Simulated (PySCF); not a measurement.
# C5H8OS: NMR shifts, electronic excitations and K edges in gas and solvents, part 2 of 2

PySCF 2.14.0. Atoms count from 0. The steps go on from the part before.

### Step 5. TDDFT and polarisability: PBE0/def2-SVPD

What the job is given:

```
{"job": {"kind": "uv", "xc": "PBE0", "basis": "def2-SVPD", "dynamic": true, "nstates": 6, "ntriplets": 0}, "charge": 0, "multiplicity": 1}
C      3.020229     0.127272    -0.031211
C      1.854970    -0.393040    -0.413575
C      0.653356    -0.476496     0.461849
O     -0.455312     0.064937    -0.251803
C     -1.665231     0.011916     0.286029
C     -2.673395     0.604578    -0.646568
S     -2.008654    -0.625844     1.753463
H      3.150188     0.567434     0.962842
H      3.890404     0.127320    -0.692375
H      1.745125    -0.823724    -1.415793
H      0.412559    -1.520159     0.733419
H      0.784841     0.072896     1.408367
H     -2.336101     1.598737    -0.977970
H     -3.653175     0.675069    -0.164018
H     -2.750944    -0.027034    -1.546405
```

Method: TDDFT PBE0/def2-SVPD, vertical, gas phase, core orbitals frozen in the response.

Standard output:

```text
coarse grid: 13104 points
cycle   1  E = -667.8185568608  dE =  8.043e-01  |g| = 5.382e-01  |ddm| = 5.884e+00
cycle   2  E = -667.7486727296  dE =  6.988e-02  |g| = 7.876e-01  |ddm| = 1.819e+00
cycle   3  E = -667.8846202533  dE = -1.359e-01  |g| = 1.246e-01  |ddm| = 1.178e+00
cycle   4  E = -667.8882284667  dE = -3.608e-03  |g| = 5.198e-02  |ddm| = 2.627e-01
cycle   5  E = -667.8888147042  dE = -5.862e-04  |g| = 2.370e-02  |ddm| = 9.386e-02
cycle   6  E = -667.8889393206  dE = -1.246e-04  |g| = 3.436e-03  |ddm| = 3.557e-02
cycle   7  E = -667.8889418442  dE = -2.524e-06  |g| = 1.404e-03  |ddm| = 7.591e-03
final grid: 121976 points
cycle   8  E = -667.9702758221  dE = -2.331e-05  |g| = 1.153e-02  |ddm| = 1.500e-01
cycle   9  E = -667.9702377914  dE =  3.803e-05  |g| = 1.739e-02  |ddm| = 3.805e-02
cycle  10  E = -667.9703052513  dE = -6.746e-05  |g| = 1.972e-03  |ddm| = 2.335e-02
cycle  11  E = -667.9703062250  dE = -9.737e-07  |g| = 2.603e-04  |ddm| = 3.521e-03
cycle  12  E = -667.9703062319  dE = -6.926e-09  |g| = 1.818e-04  |ddm| = 5.735e-04
cycle  13  E = -667.9703062398  dE = -7.889e-09  |g| = 3.773e-05  |ddm| = 3.013e-04
cycle  14  E = -667.9703062402  dE = -3.645e-10  |g| = 1.712e-05  |ddm| = 9.354e-05
converged SCF energy = -667.9703062402

Static polarisability (au): isotropic 90.056, principal 66.604 88.455 115.110

Singlet excitations
state   eV       nm        f      main configurations
  1   3.4311    361.4   0.00023   H->L 0.99
  2   5.4242    228.6   0.02940   H->L+1 0.83, H-1->L 0.15
  3   5.7778    214.6   0.19672   H-1->L 0.55, H-2->L 0.28, H->L+1 0.12
  4   5.8916    210.4   0.08102   H-2->L 0.71, H-1->L 0.23
  5   6.1639    201.1   0.04391   H->L+2 0.93
  6   6.4537    192.1   0.00226   H-1->L+1 0.98
```

It took 64 s on 1 thread of AMD EPYC, shared host; peak memory 0.85 GiB.

The orbitals next to the gap, with their largest atomic shares:

```
orbital     eV                      atoms
 HOMO−3  -9.77  O3 30 %, S6 27 %, C4 12 %
 HOMO−2  -8.11   C0 37 %, C1 36 %, C2 7 %
 HOMO−1  -7.66  S6 54 %, C4 21 %, O3 17 %
   HOMO  -6.56   S6 74 %, C4 10 %, C5 4 %
   LUMO  -1.36  C4 37 %, S6 36 %, O3 14 %
 LUMO+1  -0.30   C0 36 %, C1 33 %, C2 6 %
 LUMO+2   0.68   S6 22 %, C5 14 %, C2 8 %
```

With each of the 6 states as a Gaussian band of 0.4 eV half-width at 1/e, the curve within the window shown has maxima at 213 nm (ε 12,000) L/(mol cm). Beyond the last state computed it falls off for lack of states. The curve at chosen wavelengths:

nm, ε (L/mol/cm) and a bar:
```
      184        307 #
      194       2645 ######
      204       8725 #####################
      214      12341 ##############################
      225       7916 ###################
      235       3149 ########
      245        936 ##
      255        226 #
      265         45 
      275          7 
      286          1 
      296          0 
      306          1 
      316          2 
      326          4 
      336          6 
      347          8 
      357          9 
      367          9 
      377          8 
      387          7 
      397          5 
      408          4 
      418          2 
      428          2 
      438          1
```

Further results of this job:

| property | computed |
| --- | --- |
| dipole moment (D) | 2.47 |
| polarisability (Å³) | 13.34 |
| HOMO–LUMO gap (eV) | 5.20 |
| −ε(HOMO) (eV) | 6.56 |
| C6 with itself (au) | 3030 |

### Step 6. Excited states and response: PBE0/def2-SVPD in benzene

Same as in step 5 but for these lines:

```diff
@@ -1,2 +1,2 @@
-{"job": {"kind": "uv", "xc": "PBE0", "basis": "def2-SVPD", "dynamic": true, "nstates": 6, "ntriplets": 0}, "charge": 0, "multiplicity": 1}
+{"job": {"kind": "uv", "xc": "PBE0", "basis": "def2-SVPD", "solvent": "benzene", "nstates": 6, "ntriplets": 0}, "charge": 0, "multiplicity": 1}
 C      3.020229     0.127272    -0.031211
```

Method: TDDFT PBE0/def2-SVPD, vertical, IEF-PCM benzene (non-equilibrium linear response), core orbitals frozen in the response.

Standard output:

```text
coarse grid: 13104 points
cycle   1  E = -667.8246752042  dE =  7.985e-01  |g| = 5.333e-01  |ddm| = 5.892e+00
cycle   2  E = -667.7654740889  dE =  5.920e-02  |g| = 7.623e-01  |ddm| = 1.769e+00
cycle   3  E = -667.8897305633  dE = -1.243e-01  |g| = 1.011e-01  |ddm| = 1.069e+00
cycle   4  E = -667.8921650895  dE = -2.435e-03  |g| = 3.509e-02  |ddm| = 2.197e-01
cycle   5  E = -667.8924300486  dE = -2.650e-04  |g| = 1.718e-02  |ddm| = 7.360e-02
cycle   6  E = -667.8924969053  dE = -6.686e-05  |g| = 3.503e-03  |ddm| = 2.540e-02
cycle   7  E = -667.8924995126  dE = -2.607e-06  |g| = 1.050e-03  |ddm| = 6.537e-03
final grid: 121976 points
cycle   8  E = -667.9738135864  dE = -2.441e-05  |g| = 1.150e-02  |ddm| = 1.511e-01
cycle   9  E = -667.9737812761  dE =  3.231e-05  |g| = 1.700e-02  |ddm| = 3.629e-02
cycle  10  E = -667.9738422145  dE = -6.094e-05  |g| = 1.806e-03  |ddm| = 2.078e-02
cycle  11  E = -667.9738430018  dE = -7.874e-07  |g| = 1.439e-04  |ddm| = 3.086e-03
cycle  12  E = -667.9738430041  dE = -2.225e-09  |g| = 1.165e-04  |ddm| = 5.086e-04
cycle  13  E = -667.9738430076  dE = -3.566e-09  |g| = 3.006e-05  |ddm| = 2.134e-04
cycle  14  E = -667.9738430078  dE = -2.055e-10  |g| = 9.710e-06  |ddm| = 5.874e-05
converged SCF energy = -667.9738430078

Static polarisability (au): isotropic 103.103, principal 76.421 102.673 130.216

Singlet excitations
state   eV       nm        f      main configurations
  1   3.4787    356.4   0.00028   H->L 0.99
  2   5.5251    224.4   0.09370   H-1->L 0.57, H->L+1 0.36
  3   5.6950    217.7   0.10527   H-2->L 0.58, H->L+1 0.34
  4   5.7797    214.5   0.23347   H-2->L 0.38, H-1->L 0.30, H->L+1 0.28
  5   6.2640    197.9   0.06410   H->L+2 0.92
  6   6.6141    187.5   0.00594   H-1->L+1 0.85, H-3->L 0.12
```

Run time: 52 s. Hardware: 1 thread of AMD EPYC, shared host; peak memory 0.98 GiB.

This run: HOMO -6.66 eV, LUMO -1.41 eV; lowest singlet 3.48 eV.

### Step 7. Ultraviolet spectrum: PBE0/def2-SVPD in chloroform

Same as in step 6 but for these lines:

```diff
@@ -1,2 +1,2 @@
-{"job": {"kind": "uv", "xc": "PBE0", "basis": "def2-SVPD", "solvent": "benzene", "nstates": 6, "ntriplets": 0}, "charge": 0, "multiplicity": 1}
+{"job": {"kind": "uv", "xc": "PBE0", "basis": "def2-SVPD", "solvent": "chloroform", "nstates": 6, "ntriplets": 0}, "charge": 0, "multiplicity": 1}
 C      3.020229     0.127272    -0.031211
```

Level: TDDFT PBE0/def2-SVPD, vertical, IEF-PCM chloroform (non-equilibrium linear response), core orbitals frozen in the response.

Standard output:

```text
coarse grid: 13104 points
cycle   1  E = -667.8279240066  dE =  7.954e-01  |g| = 5.310e-01  |ddm| = 5.897e+00
cycle   2  E = -667.7729101500  dE =  5.501e-02  |g| = 7.516e-01  |ddm| = 1.776e+00
cycle   3  E = -667.8922288051  dE = -1.193e-01  |g| = 9.480e-02  |ddm| = 1.031e+00
cycle   4  E = -667.8943638205  dE = -2.135e-03  |g| = 2.945e-02  |ddm| = 2.044e-01
cycle   5  E = -667.8945663536  dE = -2.025e-04  |g| = 1.076e-02  |ddm| = 6.502e-02
cycle   6  E = -667.8945928195  dE = -2.647e-05  |g| = 3.451e-03  |ddm| = 1.894e-02
cycle   7  E = -667.8945953385  dE = -2.519e-06  |g| = 9.409e-04  |ddm| = 5.655e-03
final grid: 121976 points
cycle   8  E = -667.9758975070  dE = -2.481e-05  |g| = 1.156e-02  |ddm| = 1.518e-01
cycle   9  E = -667.9758669264  dE =  3.058e-05  |g| = 1.703e-02  |ddm| = 3.568e-02
cycle  10  E = -667.9759257553  dE = -5.883e-05  |g| = 1.821e-03  |ddm| = 1.970e-02
cycle  11  E = -667.9759265399  dE = -7.845e-07  |g| = 1.820e-04  |ddm| = 3.005e-03
cycle  12  E = -667.9759265427  dE = -2.819e-09  |g| = 1.593e-04  |ddm| = 5.702e-04
cycle  13  E = -667.9759265495  dE = -6.844e-09  |g| = 2.135e-05  |ddm| = 2.718e-04
cycle  14  E = -667.9759265496  dE = -9.527e-11  |g| = 8.180e-06  |ddm| = 5.722e-05
converged SCF energy = -667.9759265496

Static polarisability (au): isotropic 112.189, principal 84.248 112.678 139.641

Singlet excitations
state   eV       nm        f      main configurations
  1   3.5192    352.3   0.00029   H->L 0.99
  2   5.5487    223.4   0.10854   H-1->L 0.64, H-2->L 0.20, H->L+1 0.13
  3   5.6695    218.7   0.04222   H-2->L 0.72, H->L+1 0.19
  4   5.8356    212.5   0.28494   H->L+1 0.66, H-1->L 0.23
  5   6.3295    195.9   0.06468   H->L+2 0.92
  6   6.6256    187.1   0.00174   H-3->L 0.77, H-5->L 0.14
```

It took 56 s on 1 thread of AMD EPYC, shared host; peak memory 0.98 GiB.

In short: HOMO -6.73 eV, LUMO -1.45 eV; lowest singlet 3.52 eV.

### Step 8. K-edge absorption: BHandHLYP/def2-SVPD+aug-pcX-1+pcseg-1

Same as in step 7 but for these lines:

```diff
@@ -1,2 +1,2 @@
-{"job": {"kind": "uv", "xc": "PBE0", "basis": "def2-SVPD", "solvent": "chloroform", "nstates": 6, "ntriplets": 0}, "charge": 0, "multiplicity": 1}
+{"job": {"kind": "xas", "xc": "BHandHLYP", "basis": {"default": "aug-pcX-1", "H": "pcseg-1", "S": "def2-SVPD"}}, "charge": 0, "multiplicity": 1}
 C      3.020229     0.127272    -0.031211
```

Level: core-valence-separated TDA BHandHLYP/aug-pcX-1 H:pcseg-1 S:def2-SVPD, K edges, non-relativistic, gas phase.

Standard output:

```text
coarse grid: 13104 points
cycle   1  E = -668.2542599926  dE =  1.016e+00  |g| = 5.855e-01  |ddm| = 4.910e+00
cycle   2  E = -668.2382434488  dE =  1.602e-02  |g| = 6.817e-01  |ddm| = 1.416e+00
cycle   3  E = -668.3366371683  dE = -9.839e-02  |g| = 8.255e-02  |ddm| = 8.350e-01
cycle   4  E = -668.3378639036  dE = -1.227e-03  |g| = 5.432e-02  |ddm| = 1.483e-01
cycle   5  E = -668.3384929241  dE = -6.290e-04  |g| = 1.302e-02  |ddm| = 7.316e-02
cycle   6  E = -668.3385299541  dE = -3.703e-05  |g| = 3.165e-03  |ddm| = 1.870e-02
cycle   7  E = -668.3385323665  dE = -2.412e-06  |g| = 8.563e-04  |ddm| = 5.841e-03
final grid: 121976 points
cycle   8  E = -668.4058691034  dE = -7.926e-05  |g| = 3.185e-03  |ddm| = 5.092e-02
cycle   9  E = -668.4058694606  dE = -3.571e-07  |g| = 2.536e-03  |ddm| = 6.953e-03
cycle  10  E = -668.4058708354  dE = -1.375e-06  |g| = 5.879e-04  |ddm| = 2.988e-03
cycle  11  E = -668.4058708952  dE = -5.978e-08  |g| = 2.427e-04  |ddm| = 7.723e-04
cycle  12  E = -668.4058709084  dE = -1.322e-08  |g| = 2.182e-05  |ddm| = 2.725e-04
cycle  13  E = -668.4058709087  dE = -2.353e-10  |g| = 9.875e-06  |ddm| = 7.302e-05
converged SCF energy = -668.4058709087

C K edge
   eV          f      from atoms
  282.517   0.05972   C0
  282.658   0.06235   C1
  283.770   0.08377   C4
  284.362   0.00034   C5
  285.840   0.00921   C5
  285.911   0.00955   C0
  286.143   0.01540   C1
  286.337   0.01093   C0 C1
  286.344   0.01855   C1 C0
  286.529   0.03176   C2
  286.546   0.00010   C0
  286.694   0.03249   C5
  286.809   0.03605   C5
  286.814   0.00027   C2
  287.147   0.00170   C1
  287.299   0.00374   C0
  287.307   0.00360   C5
  287.337   0.00377   C0
  287.468   0.00047   C1
  287.574   0.00206   C1
  287.588   0.00263   C5
  287.686   0.01936   C2
  287.768   0.00956   C5
  287.903   0.02742   C2

O K edge
   eV          f      from atoms
  532.041   0.02128   O3
  534.551   0.01963   O3
  535.435   0.00498   O3
  536.109   0.00529   O3
  536.295   0.00174   O3
  536.431   0.00365   O3
  536.609   0.00472   O3
  536.920   0.01840   O3
```

It took 50 s on 1 thread of AMD EPYC, shared host; peak memory 1 GiB.

### Step 9. Comparing the runs: NMR shifts

Shifts (ppm) of some atoms, chosen among heavy atoms and hydrogens apart, with basis size and wall time:

| run | C4 | C0 | C5 | H7 | H8 | O3 | S6 | functions | time |
| --- | --- | --- | --- | --- | --- | --- | --- | --- | --- |
| PBE0/pcSseg-1 in benzene | 230.0 | 129.0 | 36.0 | 5.78 | 5.69 | 299.3 | 402 | 166 | 38 s |
| PBE0/pcSseg-1 in chloroform | 231.8 | 129.8 | 36.6 | 5.83 | 5.75 | 304.0 | 382 | 166 | 35 s |

The continuum's effect on the ground state:

| solvent | ε | polarisation energy (Eh) | μ (D) |
| --- | --- | --- | --- |
| benzene | 2.27 | -0.0038 | 2.83 |
| chloroform | 4.71 | -0.0062 | 3.07 |

### Step 10. Run by run: electronic excitations

Excitations and ground-state properties, with basis size and wall time:

| run | lowest singlet (eV) | brightest (eV) | f | gap (eV) | α (Å³) | μ (D) | functions | time |
| --- | --- | --- | --- | --- | --- | --- | --- | --- |
| PBE0/def2-SVPD | 3.43 | 5.78 | 0.197 | 5.20 | 13.34 | 2.47 | 214 | 64 s |
| PBE0/def2-SVPD in benzene | 3.48 | 5.78 | 0.233 | 5.25 | 15.28 | 2.90 | 214 | 52 s |
| PBE0/def2-SVPD in chloroform | 3.52 | 5.84 | 0.285 | 5.29 | 16.62 | 3.16 | 214 | 56 s |

The continuum's effect on the ground state:

```
   solvent     ε  polarisation energy (Eh)  μ (D)
   benzene  2.27                   -0.0038   2.90
chloroform  4.71                   -0.0064   3.16
```

### Step 11. What came out

This closing draws on all 2 parts.

| quantity | value |
| --- | --- |
| point group | C1 |
| rotational constants (main isotopes) | 4.59, 1.10, 0.92 GHz |
| ¹³C shifts against TMS (PBE0/pcSseg-1, benzene) | 230.0, 142.4, 129.0, 76.4, 36.0 ppm |
| ¹H shifts against TMS (PBE0/pcSseg-1, benzene, means over atoms taken as alike) | 6.41, 5.78, 5.69, 4.61, 2.67 ppm |
| ¹⁷O shifts against H2O (PBE0/pcSseg-1, benzene) | 299.3 ppm |
| ³³S shifts against CS2 (PBE0/pcSseg-1, benzene) | 402 ppm |
| lowest singlet (PBE0/def2-SVPD) | 3.43 eV (361 nm), f = 0.000 |
| brightest single state of those computed | state 3, 5.78 eV, f = 0.197 |
| C K edge | first line 282.52 eV, strongest 283.77 eV (f = 0.084) |
| O K edge | first line 532.04 eV, strongest 532.04 eV (f = 0.021) |
| range of the shift of S6 | 382 to 402 ppm |
| range of the lowest singlet | 3.43 to 3.52 eV |

What this shows: The start of the PBE0/def2-SVP relaxation was shaken at random by about 0.01 Å, so part of the energy gained, and of the first lengths quoted, undoes that. Relaxing lowered the energy by 0.151 eV in 9 steps; the close pair that moved most is C2–O3, from 1.382 to 1.425 Å. C4 (thiocarbonyl carbon) lies farthest downfield among carbon, at 230.0 ppm; the small n→π* gap of C=S deshields it strongly. The first singlet state (HOMO→LUMO 0.99) lies at 3.43 eV and is dark; of the 6 states computed, the strongest absorption comes from state 3 at 5.78 eV. At the O edge the strongest single line lifts a 1s electron of O3 into LUMO (weight 0.94), and it is the first line. Absolute edge energies from this method are off by several eV; spacings are better. Across the 2 runs the shift of S6 moves most, between 382 (PBE0/pcSseg-1 in chloroform) and 402 ppm (PBE0/pcSseg-1 in benzene). The continuum holds electrostatics alone: no hydrogen bonds to the solvent, and the gas-phase geometry is kept. The lowest singlet runs from 3.43 eV (PBE0/def2-SVPD) to 3.52 eV (PBE0/def2-SVPD in chloroform), while the orbital gap spans 5.20 to 5.29 eV. 
